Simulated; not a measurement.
**Ti2Ga: from a guess to a relaxed structure**

Aim: relax a trial structure of Ti2Ga and see where it ends.

Program: an electronic-structure code. Level of theory: DFT PBE, scalar-relativistic, plane waves, PAW. These are calculated values, not measurements.

### Step 1. The structure to begin with

It takes space group P6/mmm (No. 191, hexagonal). The conventional cell has a = 4.267 Å, b = 4.267 Å, c = 5.873 Å, α = 90.00°, β = 90.00°, γ = 120.00°. Ti (site symmetry 3m) is surrounded by 1 Ga at 1.95 Å and 1 Ti at 1.98 Å. Ga (site symmetry -6m2) is surrounded by 2 Ti at 1.95 Å.

As a file:

```xyz
6
Lattice="4.2669 0.0000 0.0000 -2.1335 3.6953 0.0000 0.0000 0.0000 5.8725" Properties=species:S:1:pos:R:3 pbc="T T T"
Ti    0.0000    2.4635    3.9247
Ti    0.0000    2.4635    1.9478
Ti    2.1335    1.2318    1.9478
Ti    2.1335    1.2318    3.9247
Ga    0.0000    2.4635    0.0000
Ga    2.1335    1.2318    0.0000
```

Recipe of the guess: random cell by space group and Wyckoff sites (P6/mmm, No. 191). Its size is a rough estimate.

### Step 2. A first look at the guess

input.yaml reads:

```yaml
crystal:
  lattice:
    - [4.2669102, 0.0, 0.0]
    - [-2.1334551, 3.69525263, 0.0]
    - [0.0, 0.0, 5.8725127]
  atoms:
    - { symbol: Ti, position: [0.33333333, 0.66666667, 0.66831897] }
    - { symbol: Ti, position: [0.33333333, 0.66666667, 0.33168103] }
    - { symbol: Ti, position: [0.66666667, 0.33333333, 0.33168103] }
    - { symbol: Ti, position: [0.66666667, 0.33333333, 0.66831897] }
    - { symbol: Ga, position: [0.33333333, 0.66666667, 0.0] }
    - { symbol: Ga, position: [0.66666667, 0.33333333, 0.0] }
basis:
  ecutwfc: 420
kpoints:
  mp_grid: { grid: [6, 6, 4] }
hamiltonian:
  xc: pbe
scf:
  occupations: { method: gaussian, width: 0.1 }
  lower_state_search: "off"
output:
  forces: true
  stress: true
  eigenvalues: true
```

On the command line:

```bash
$ dft run input.yaml --threads 1 --pin off --max-ram 2560MiB --backend cpu --events-out ev --progress --plain --runs-dir out
```

What it wrote, cut to the lines that bear on the results:

```text
Warning: RAYON_NUM_THREADS=1 ignored (pool sized by the plan → 1); use --threads N
[...]
Pseudopotentials: kind: paw
Pseudopotential: Ti, paw, valence charge 12, recommended cutoff 420 eV (normal), Ti.paw
Pseudopotential: Ga, paw, valence charge 13, recommended cutoff 420 eV (normal), Ga.paw
Functional definition: PBE
[...]
Crystal: 6 atoms, lattice volume = 92.594 Å³
Basis set: ecut = 420 eV, 1789 PW (Γ), exchange–correlation on 60×60×80 points (8 copies of the dense FFT grid, shifted against one another)
Bands: 45, of which v1, the nominal top of the filled ones, is band 37 counted from 1 (36 counted from 0)
Symmetry: 24 space group operations
Space group: P6/mmm (ITA 191), of the structure as read, at distance tolerance 4.5e-5 Å
[...]
SCF converged after 8 iterations
Free energy (F): -17546.030581 eV
[...]
E sigma→0 (E₀):  -17546.013450 eV
Entropy (-TS):   -0.034261 eV (-5.710 meV/atom)
Fermi energy:    13.763391 eV
[...]
--- Forces (eV/Å), atoms counted from 1 ---
  atom   1  Ti    -0.00000000     0.00000000    -9.15340804
  atom   2  Ti    -0.00000000     0.00000000     9.15340804
  atom   3  Ti    -0.00000000    -0.00000000     9.15340804
  atom   4  Ti    -0.00000000    -0.00000000    -9.15340804
  atom   5  Ga    -0.00000000     0.00000000     0.00000000
  atom   6  Ga    -0.00000000    -0.00000000     0.00000000
[...]
--- Stress (GPa, compression-positive) ---
       20.279297      -0.000000       0.000000
       -0.000000      20.279297       0.000000
        0.000000       0.000000     172.553503
  P = ⅓ Tr σ = 71.0374 GPa (710.374 kbar)
--- Band table (eV; the first three rows and the last of 21) ---
[...]
```

It took 8.8 s on 1 thread of Intel Xeon Platinum 8259CL at 2.50GHz (Skylake/Cascade Lake), shared host; peak memory 0.45 GiB.

Read-out: pressure 71.0 GPa, largest force 9.15 eV/Å, gap on this mesh none (metal). A guess like this is first relaxed loosely on the coarse mesh.

(Continued in part 2 of 4.)
